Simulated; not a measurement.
# 8 H2O + 1 CH3CN in a periodic box: molecular dynamics

Aim: see how the packed molecules move, order and perhaps react. The start is relaxed first. Runs: 300 steps of 0.5 fs under a Langevin thermostat at 500 K; 400 steps of 0.75 fs at constant energy, with velocities drawn for 500 K. The molecules were packed at random to 0.94 g/cm³.

Method: DFT PBEsol, plane waves, PAW, scalar-relativistic, no spin polarisation.

## (1) The system as given

The cell holds 30 atoms (C2H19NO8): a = 6.889 Å, b = 6.889 Å, c = 6.889 Å, α = 90.00°, β = 90.00°, γ = 90.00°.

Its coordinates follow in the input file.

## (2) Preparing the start

input.yaml reads:

```yaml
crystal:
  lattice:
    - [6.889419, 0.0, 0.0]
    - [0.0, 6.889419, 0.0]
    - [0.0, 0.0, 6.889419]
  atoms:
    - { symbol: O, position: [0.0865111, 0.9841593, 0.8611781] }
    - { symbol: H, position: [0.1125774, 1.0962689, 0.7804515] }
    - { symbol: H, position: [0.0671728, 0.8797001, 0.7690962] }
    - { symbol: O, position: [0.4124079, 0.2981664, 0.8961871] }
    - { symbol: H, position: [0.4983373, 0.408057, 0.9136514] }
    - { symbol: H, position: [0.3034207, 0.3265022, 0.9803517] }
    - { symbol: O, position: [0.1844869, 0.5063264, 0.2813311] }
    - { symbol: H, position: [0.0464239, 0.479884, 0.2792739] }
    - { symbol: H, position: [0.2373764, 0.4046667, 0.3627732] }
    - { symbol: O, position: [0.9394691, 0.3361295, 1.0116222] }
    - { symbol: H, position: [0.948439, 0.4699728, 0.969547] }
    - { symbol: H, position: [1.0179029, 0.2658671, 0.9184765] }
    - { symbol: O, position: [0.7263883, 0.4352183, 0.6458644] }
    - { symbol: H, position: [0.6982205, 0.572041, 0.6300239] }
    - { symbol: H, position: [0.8159386, 0.4066054, 0.5413328] }
    - { symbol: O, position: [0.5787111, 0.0396699, 0.2012728] }
    - { symbol: H, position: [0.6695568, 0.1466543, 0.2094097] }
    - { symbol: H, position: [0.5667692, 0.0156126, 0.0632748] }
    - { symbol: O, position: [0.139325, 0.8445117, 0.3847504] }
    - { symbol: H, position: [0.045111, 0.7698766, 0.4576759] }
    - { symbol: H, position: [0.0732061, 0.8743782, 0.26433] }
    - { symbol: O, position: [0.4967115, 0.1098438, 0.542311] }
    - { symbol: H, position: [0.5419166, 0.2150442, 0.6238842] }
    - { symbol: H, position: [0.3567993, 0.1235488, 0.5435551] }
    - { symbol: C, position: [0.2266435, 0.5256187, 0.6808338] }
    - { symbol: C, position: [0.4071223, 0.6038131, 0.7600313] }
    - { symbol: "N", position: [0.5527024, 0.6668873, 0.8239146] }
    - { symbol: H, position: [0.1070873, 0.5519048, 0.7814303] }
    - { symbol: H, position: [0.1932195, 0.5951565, 0.5424445] }
    - { symbol: H, position: [0.2404694, 0.3695046, 0.6575633] }
basis:
  ecutwfc: 420.0
kpoints:
  mp_grid: { grid: [1, 1, 1] }
hamiltonian:
  xc: pbesol
scf:
  occupations: { method: fermi_dirac, width: 0.05 }
  lower_state_search: "off"
relax:
  f_tol: 0.3
  max_steps: 15
  adjacent_minimum: "off"
```

Command:

```sh
dft run input.yaml --threads 1 --pin off --max-ram 3072MiB --backend cpu --events-out ev --progress --plain --runs-dir out
```

What it wrote, shortened:

```text
Warning: RAYON_NUM_THREADS=1 ignored (pool sized by the plan → 1); use --threads N
[...]
Pseudopotentials: kind: paw
Pseudopotential: O, paw, valence charge 6, recommended cutoff 420 eV (normal), O.paw
Pseudopotential: H, paw, valence charge 1, recommended cutoff 420 eV (normal), H.paw
Pseudopotential: C, paw, valence charge 4, recommended cutoff 420 eV (normal), C.paw
Pseudopotential: N, paw, valence charge 5, recommended cutoff 420 eV (normal), N.paw
Functional definition: PBEsol
[...]
Crystal: 30 atoms, lattice volume = 327.000 Å³
Basis set: ecut = 420 eV, 6403 PW (Γ), exchange–correlation on 96×96×96 points (8 copies of the dense FFT grid, shifted against one another)
[...]
Space group: P1 (ITA 1), of the structure as read, at distance tolerance 6.9e-5 Å
k-points: 1
[...]
SCF iter   1: F=—  HF=-5653.737798 eV  |F-HF|=—  |Δ(HF+E_count)|=         —  Δρ=5.42e-3  dr2=1.15e-1  ethr=1.77e-3  ⟨swp⟩=6.0  Hψ=330  notcnv=0  defer=5
[...]
relax step   1: F+E_penalty+E_count = -5653.69328517 eV  Δ(F+E_penalty+E_count) = +0.000e0 eV  max|allowed force component| = 2.028e0 eV/Å  Δτ_max = 0.0000 Å  (6 SCF iters, dr2 threshold 1.00e-4 eV, accepted)
[...]
relax step   5: F+E_penalty+E_count = -5657.14522879 eV  Δ(F+E_penalty+E_count) = -5.956e-1 eV  max|allowed force component| = 2.370e0 eV/Å  Δτ_max = 0.1950 Å  (7 SCF iters, dr2 threshold 1.00e-4 eV, accepted)
[...]
relax step   6: F+E_penalty+E_count = -5657.62269858 eV  Δ(F+E_penalty+E_count) = -4.775e-1 eV  max|allowed force component| = 1.894e0 eV/Å  Δτ_max = 0.1948 Å  (7 SCF iters, dr2 threshold 1.00e-4 eV, accepted)
[...]
```

## (3) The log goes on: start relaxed

Output, continued:

```text
relax step   7: F+E_penalty+E_count = -5658.03173986 eV  Δ(F+E_penalty+E_count) = -4.090e-1 eV  max|allowed force component| = 1.423e0 eV/Å  Δτ_max = 0.2000 Å  (7 SCF iters, dr2 threshold 1.00e-4 eV, accepted)
preconditioner: auto → Resta (q_TF=auto, 2.158 Å⁻¹)  ε∞=2.2  [insulator: Δε(μ)=3.922 eV  Ē_g=16.769 eV  σ=0.050 eV  W_gap=1.00  n_scr=56 (ndim 8)  ℏωp=18.4 eV  f_vac=0.269  D(μ)=0.00/eV (n_scr^D=0)  ε∞_Penn≈2.2]
relax step   8: F+E_penalty+E_count = -5658.38574783 eV  Δ(F+E_penalty+E_count) = -3.540e-1 eV  max|allowed force component| = 8.905e-1 eV/Å  Δτ_max = 0.1952 Å  (7 SCF iters, dr2 threshold 1.00e-4 eV, accepted)
preconditioner: auto → Resta (q_TF=auto, 2.158 Å⁻¹)  ε∞=2.2  [insulator: Δε(μ)=4.064 eV  Ē_g=16.788 eV  σ=0.050 eV  W_gap=1.00  n_scr=56 (ndim 8)  ℏωp=18.4 eV  f_vac=0.273  D(μ)=0.00/eV (n_scr^D=0)  ε∞_Penn≈2.2]
relax step   9: F+E_penalty+E_count = -5658.60734615 eV  Δ(F+E_penalty+E_count) = -2.216e-1 eV  max|allowed force component| = 9.322e-1 eV/Å  Δτ_max = 0.2000 Å  (7 SCF iters, dr2 threshold 1.00e-4 eV, accepted)
preconditioner: auto → Resta (q_TF=auto, 2.158 Å⁻¹)  ε∞=2.2  [insulator: Δε(μ)=4.242 eV  Ē_g=16.791 eV  σ=0.050 eV  W_gap=1.00  n_scr=56 (ndim 8)  ℏωp=18.4 eV  f_vac=0.273  D(μ)=0.00/eV (n_scr^D=0)  ε∞_Penn≈2.2]
relax step  10: F+E_penalty+E_count = -5658.76701904 eV  Δ(F+E_penalty+E_count) = -1.597e-1 eV  max|allowed force component| = 1.504e0 eV/Å  Δτ_max = 0.1945 Å  (7 SCF iters, dr2 threshold 1.00e-4 eV, accepted)
preconditioner: auto → Resta (q_TF=auto, 2.158 Å⁻¹)  ε∞=2.2  [insulator: Δε(μ)=4.475 eV  Ē_g=16.856 eV  σ=0.050 eV  W_gap=1.00  n_scr=56 (ndim 8)  ℏωp=18.4 eV  f_vac=0.283  D(μ)=0.00/eV (n_scr^D=0)  ε∞_Penn≈2.2]
relax step  11: F+E_penalty+E_count = -5658.95484911 eV  Δ(F+E_penalty+E_count) = -1.878e-1 eV  max|allowed force component| = 1.201e0 eV/Å  Δτ_max = 0.2000 Å  (6 SCF iters, dr2 threshold 1.00e-4 eV, accepted)
preconditioner: auto → Resta (q_TF=auto, 2.158 Å⁻¹)  ε∞=2.2  [insulator: Δε(μ)=4.541 eV  Ē_g=16.882 eV  σ=0.050 eV  W_gap=1.00  n_scr=56 (ndim 8)  ℏωp=18.4 eV  f_vac=0.285  D(μ)=0.00/eV (n_scr^D=0)  ε∞_Penn≈2.2]
relax step  12: F+E_penalty+E_count = -5659.13460670 eV  Δ(F+E_penalty+E_count) = -1.798e-1 eV  max|allowed force component| = 8.112e-1 eV/Å  Δτ_max = 0.1949 Å  (6 SCF iters, dr2 threshold 1.00e-4 eV, accepted)
preconditioner: auto → Resta (q_TF=auto, 2.158 Å⁻¹)  ε∞=2.2  [insulator: Δε(μ)=4.722 eV  Ē_g=16.923 eV  σ=0.050 eV  W_gap=1.00  n_scr=56 (ndim 8)  ℏωp=18.4 eV  f_vac=0.291  D(μ)=0.00/eV (n_scr^D=0)  ε∞_Penn≈2.2]
relax step  13: F+E_penalty+E_count = -5659.29034114 eV  Δ(F+E_penalty+E_count) = -1.557e-1 eV  max|allowed force component| = 6.064e-1 eV/Å  Δτ_max = 0.2000 Å  (6 SCF iters, dr2 threshold 1.00e-4 eV, accepted)
preconditioner: auto → Resta (q_TF=auto, 2.158 Å⁻¹)  ε∞=2.2  [insulator: Δε(μ)=4.832 eV  Ē_g=16.976 eV  σ=0.050 eV  W_gap=1.00  n_scr=56 (ndim 8)  ℏωp=18.4 eV  f_vac=0.298  D(μ)=0.00/eV (n_scr^D=0)  ε∞_Penn≈2.2]
relax step  14: F+E_penalty+E_count = -5659.45586128 eV  Δ(F+E_penalty+E_count) = -1.655e-1 eV  max|allowed force component| = 4.197e-1 eV/Å  Δτ_max = 0.1907 Å  (6 SCF iters, dr2 threshold 1.00e-4 eV, accepted)
preconditioner: auto → Resta (q_TF=auto, 2.158 Å⁻¹)  ε∞=2.2  [insulator: Δε(μ)=4.877 eV  Ē_g=17.021 eV  σ=0.050 eV  W_gap=1.00  n_scr=56 (ndim 8)  ℏωp=18.4 eV  f_vac=0.306  D(μ)=0.00/eV (n_scr^D=0)  ε∞_Penn≈2.2]
relax step  15: F+E_penalty+E_count = -5659.55328177 eV  Δ(F+E_penalty+E_count) = -9.742e-2 eV  max|allowed force component| = 2.499e-1 eV/Å  Δτ_max = 0.1923 Å  (9 SCF iters, accepted)
Free energy (F): -5659.553282 eV
Harris-Foulkes:  -5659.553282 eV  (|F-HF|=6.35e-8)
Internal energy: -5659.553282 eV  (E = F + TS)
E sigma→0 (E₀):  -5659.553282 eV
Fermi energy:    -0.284036 eV
--- Per-component energies (eV) ---
  E_band       = -760.838492
  E_kinetic    = 1960.244462
  E_local      = -6309.320316  (includes V_loc(G=0)·N_el)
  E_nonlocal   = 522.616802
  E_hartree    = 2272.879971
  E_xc         = -892.955191
  E_vxc        = -1143.266937  (∫ρ·V_xc dr)
  E_paw        = -1547.039138  (= ΣΔE_a)
  E_vpaw       = -336.866992  (= ΣTr[D̂ρ^β])
  E_aug_tail   = -0.002082  (compensation charges beyond the density's cutoff)
  E_ewald      = -1666.330393
  E_core_change = 0.352603  (= ΣΔE_core)
  E_smearing   = -0.000000  (= −TS)
  E_closure    = 0.000000  (closes the sum)
  Σ components = -5659.553282   (vs F -5659.553282, Δ=0.00e0)
--- Forces (eV/Å), atoms counted from 1 ---
  atom   1  O     -0.01159354    -0.00390460     0.06953599
  atom   2  H      0.03724289     0.00677701    -0.04197639
  atom   3  H      0.00666941     0.00803873     0.01094025
  atom   4  O      0.01575699     0.00294784    -0.00410261
  atom   5  H     -0.07004120     0.00423012     0.00476114
[...]
  atom   6  H      0.00114765    -0.00289749    -0.08162641
  atom   7  O      0.07955360     0.02756467    -0.04131728
  atom   8  H      0.00979606    -0.01910294     0.00497178
  atom   9  H     -0.06427394    -0.03603032    -0.01483121
  atom  10  O      0.01222557     0.03893730    -0.11596303
  atom  11  H      0.04198679    -0.06185935     0.12744117
  atom  12  H     -0.00073263    -0.01532934    -0.00417615
  atom  13  O      0.00170061     0.03107005    -0.22355165
  atom  14  H     -0.00294960    -0.05932218     0.04969167
  atom  15  H     -0.01390500     0.00928137     0.21767714
  atom  16  O     -0.14779601     0.10930481     0.02252628
  atom  17  H      0.02936210    -0.13810748    -0.12540105
  atom  18  H      0.00938995     0.02362942     0.16428990
  atom  19  O     -0.11263817     0.00286373    -0.19560143
  atom  20  H      0.12686424     0.02347752     0.04010030
  atom  21  H     -0.01541168     0.01922026     0.16042433
  atom  22  O      0.00567310     0.02651193     0.10046444
  atom  23  H     -0.03142013     0.03801886    -0.04458596
  atom  24  H      0.03224143    -0.03116322    -0.05911848
  atom  25  C     -0.14443013    -0.00907879    -0.02240285
  atom  26  C      0.08210023     0.07328719    -0.07994024
  atom  27  N     -0.10951342    -0.11813620    -0.00102509
  atom  28  H      0.17185940    -0.05254989    -0.17960297
  atom  29  H      0.11486591    -0.14603338     0.24985402
  atom  30  H     -0.05372616     0.24838578     0.01251345
  max |Σ_I F_I| component: 3.14e-5 eV/Å
--- Relaxed structure (15 steps of the walk, 15 accepted, 0 SCFs on fresh bases) ---
  F+E_penalty+E_count = -5659.55328177 eV   max|allowed force component| = 2.499e-1 eV/Å
  atoms:
    - { symbol: O, position: [0.12627535658341155, 0.998785249499199, 0.9553711576962471] }
    - { symbol: H, position: [0.24942102581042194, 1.0664072627838794, 0.9146607423125658] }
    - { symbol: H, position: [0.07059003660059665, 0.9416502079793759, 0.8393337015623581] }
    - { symbol: O, position: [0.4079798088569156, 0.23861800586614734, 0.8659927912722842] }
    - { symbol: H, position: [0.546179715826131, 0.2626058182737086, 0.8403338810187073] }
    - { symbol: H, position: [0.37117047599923814, 0.32100064128086464, 0.9868451982341424] }
    - { symbol: O, position: [0.2874187708164532, 0.4238868304787515, 0.16735988157986453] }
    - { symbol: H, position: [0.14460535564139135, 0.4064628827089103, 0.1435438541686361] }
    - { symbol: H, position: [0.31992826794551243, 0.3417429552300867, 0.2809979771655336] }
    - { symbol: O, position: [0.9267894516844886, 0.3281036099909696, 1.0644353524836951] }
    - { symbol: H, position: [0.8781902419974831, 0.37749177638912673, 0.9386785486460852] }
    - { symbol: H, position: [0.980018914508618, 0.19894706709679888, 1.0299477051499526] }
    - { symbol: O, position: [0.7553395087808515, 0.42480775338802396, 0.7145603009812516] }
    - { symbol: H, position: [0.7012530184654677, 0.557933288483714, 0.7178511038358473] }
    - { symbol: H, position: [0.7864330188845029, 0.40028056345870006, 0.5783853225309653] }
    - { symbol: O, position: [0.6837047662006642, -0.053369060124629476, 0.2949142120898927] }
    - { symbol: H, position: [0.5790498846725302, 0.0240350581889326, 0.3577808863789019] }
    - { symbol: H, position: [0.6503054297466228, -0.05843217640641952, 0.15738629757202338] }
    - { symbol: O, position: [0.06876370589211048, 0.9185441404302704, 0.3496523322065043] }
    - { symbol: H, position: [-0.07584753103735928, 0.938687227851478, 0.3433370426230797] }
    - { symbol: H, position: [0.10427336965257962, 0.9104094247177207, 0.21077775190232065] }
    - { symbol: O, position: [0.36271858503352916, 0.14849000230846, 0.45305166890026755] }
    - { symbol: H, position: [0.37162180644521625, 0.17059054771896517, 0.5942892205831208] }
    - { symbol: H, position: [0.24243610122624726, 0.06784952466228875, 0.42994083568820146] }
    - { symbol: C, position: [0.23028363270253008, 0.633449990121107, 0.6705238724401826] }
    - { symbol: C, position: [0.40993653943898106, 0.7198752717600934, 0.7322143220872633] }
    - { symbol: N, position: [0.5587354221839955, 0.7865031854540466, 0.7768992899776679] }
    - { symbol: H, position: [0.12257470166543356, 0.6403786658378899, 0.7901604198424556] }
    - { symbol: H, position: [0.1730302659315019, 0.708490377677444, 0.5380573852699139] }
    - { symbol: H, position: [0.25724415184393273, 0.47736410689409475, 0.6405596438000661] }
```

Run time: 27 s. Hardware: 1 thread of AMD EPYC 7R13 (Zen 3), shared host; peak memory 0.43 GiB.

Relaxation path:

```
step  energy from step 1 (eV/cell)  largest force component (eV/Å)
   1                        0.0000                          2.0283
   2                       -1.2536                          0.9660
   3                       -2.1549                          1.4447
   4                       -2.8564                          1.1370
   5                       -3.4519                          2.3705
   6                       -3.9294                          1.8939
   7                       -4.3385                          1.4228
   8                       -4.6925                          0.8905
   9                       -4.9141                          0.9322
  10                       -5.0737                          1.5042
  11                       -5.2616                          1.2013
  12                       -5.4413                          0.8112
  13                       -5.5971                          0.6064
  14                       -5.7626                          0.4197
  15                       -5.8600                          0.2499
```

Step 1 is the start.

The atom that moved most is H20, by 1.63 Å.

## (4) Run 1

300 steps of 0.5 fs under a Langevin thermostat at 500 K, from the relaxed start.

input.yaml reads:

```yaml
crystal:
  lattice:
    - [6.889419, 0.0, 0.0]
    - [0.0, 6.889419, 0.0]
    - [0.0, 0.0, 6.889419]
  atoms:
    - { symbol: O, position: [0.12627536, 0.99878525, 0.95537116] }
    - { symbol: H, position: [0.24942103, 1.06640726, 0.91466074] }
    - { symbol: H, position: [0.07059004, 0.94165021, 0.8393337] }
    - { symbol: O, position: [0.40797981, 0.23861801, 0.86599279] }
    - { symbol: H, position: [0.54617972, 0.26260582, 0.84033388] }
    - { symbol: H, position: [0.37117048, 0.32100064, 0.9868452] }
    - { symbol: O, position: [0.28741877, 0.42388683, 0.16735988] }
    - { symbol: H, position: [0.14460536, 0.40646288, 0.14354385] }
    - { symbol: H, position: [0.31992827, 0.34174296, 0.28099798] }
    - { symbol: O, position: [0.92678945, 0.32810361, 1.06443535] }
    - { symbol: H, position: [0.87819024, 0.37749178, 0.93867855] }
    - { symbol: H, position: [0.98001891, 0.19894707, 1.02994771] }
    - { symbol: O, position: [0.75533951, 0.42480775, 0.7145603] }
    - { symbol: H, position: [0.70125302, 0.55793329, 0.7178511] }
    - { symbol: H, position: [0.78643302, 0.40028056, 0.57838532] }
    - { symbol: O, position: [0.68370477, -0.05336906, 0.29491421] }
    - { symbol: H, position: [0.57904988, 0.02403506, 0.35778089] }
    - { symbol: H, position: [0.65030543, -0.05843218, 0.1573863] }
    - { symbol: O, position: [0.06876371, 0.91854414, 0.34965233] }
    - { symbol: H, position: [-0.07584753, 0.93868723, 0.34333704] }
    - { symbol: H, position: [0.10427337, 0.91040942, 0.21077775] }
    - { symbol: O, position: [0.36271859, 0.14849, 0.45305167] }
    - { symbol: H, position: [0.37162181, 0.17059055, 0.59428922] }
    - { symbol: H, position: [0.2424361, 0.06784952, 0.42994084] }
    - { symbol: C, position: [0.23028363, 0.63344999, 0.67052387] }
    - { symbol: C, position: [0.40993654, 0.71987527, 0.73221432] }
    - { symbol: "N", position: [0.55873542, 0.78650319, 0.77689929] }
    - { symbol: H, position: [0.1225747, 0.64037867, 0.79016042] }
    - { symbol: H, position: [0.17303027, 0.70849038, 0.53805739] }
    - { symbol: H, position: [0.25724415, 0.47736411, 0.64055964] }
basis:
  ecutwfc: 420.0
kpoints:
  mp_grid: { grid: [1, 1, 1] }
hamiltonian:
  xc: pbesol
scf:
  occupations: { method: fermi_dirac, width: 0.05 }
  lower_state_search: "off"
md:
  timestep: 0.5
  n_steps: 300
  ensemble: nvt_langevin
  temperature: 500.0
  initial_velocities: maxwell_boltzmann
  seed: 614914
  friction: 0.02
```

Command:

```sh
dft run input.yaml --threads 1 --pin off --max-ram 3072MiB --backend cpu --events-out ev --progress --plain --runs-dir out
```

What it wrote, shortened:

```text
Warning: md: disabling space-group detection — thermal motion breaks the input geometry's symmetry, so no spatial operation reduces the k-mesh or symmetrises the density; time reversal is kept, so that k and −k are solved as one point where they differ and the mesh holds both, and exact [...]
Warning: RAYON_NUM_THREADS=1 ignored (pool sized by the plan → 1); use --threads N
[...]
[... 3 set-up lines as earlier in the session ...]
[...]
Bands: 70, of which v1, the nominal top of the filled ones, is band 40 counted from 1 (39 counted from 0)
Symmetry: 1 space group operations
k-points: 1
[...]
SCF iter   1: F=—  HF=-5659.572151 eV  |F-HF|=—  |Δ(HF+E_count)|=         —  Δρ=5.17e-3  dr2=7.32e-2  ethr=1.77e-3  ⟨swp⟩=6.0  Hψ=320  notcnv=0  defer=7
[...]
md step     0: t =     0.00 fs  T =   483.3 K  F+E_penalty+E_count = -5659.55328177 eV  E_kin = 1.874270 eV  (9 SCF iters)
[...]
md step     3: t =     1.50 fs  T =   387.4 K  F+E_penalty+E_count = -5659.23852284 eV  E_kin = 1.502264 eV  (8 SCF iters)
md step     4: t =     2.00 fs  T =   344.0 K  F+E_penalty+E_count = -5659.07965313 eV  E_kin = 1.334005 eV  (8 SCF iters)
```

## (5) More of the same log: dynamics from the start

Output, continued, shortened:

```text
md step     5: t =     2.50 fs  T =   325.2 K  F+E_penalty+E_count = -5658.96347887 eV  E_kin = 1.261052 eV  (7 SCF iters)
[...]
md step    22: t =    11.00 fs  T =   310.3 K  F+E_penalty+E_count = -5658.60469844 eV  E_kin = 1.203159 eV  (7 SCF iters)
[...]
md step    39: t =    19.50 fs  T =   373.3 K  F+E_penalty+E_count = -5658.37390387 eV  E_kin = 1.447693 eV  (7 SCF iters)
[...]
  atom   3  H      0.95485712     0.49196064     0.55505567
  atom   4  O      0.26240072     0.13678742    -0.65066874
  atom   5  H      0.11288348    -0.12086077    -0.28767436
  atom   6  H     -0.68274427     0.13815000     0.58621531
  atom   7  O     -0.01053985     0.52322396    -0.60796933
  atom   8  H      0.51597214    -0.43181353     0.22877373
[...]
--- MD trajectory: 300 steps, t = 0.0 → 150.0 fs ---
  final state: T = 552.3 K   F+E_penalty+E_count = -5657.62473908 eV   E_kin = 2.141642 eV
```

It took 5.6 min on 1 thread of AMD EPYC 7R13 (Zen 3), shared host; peak memory 0.45 GiB.

(Part 1 of 3 ends here.)
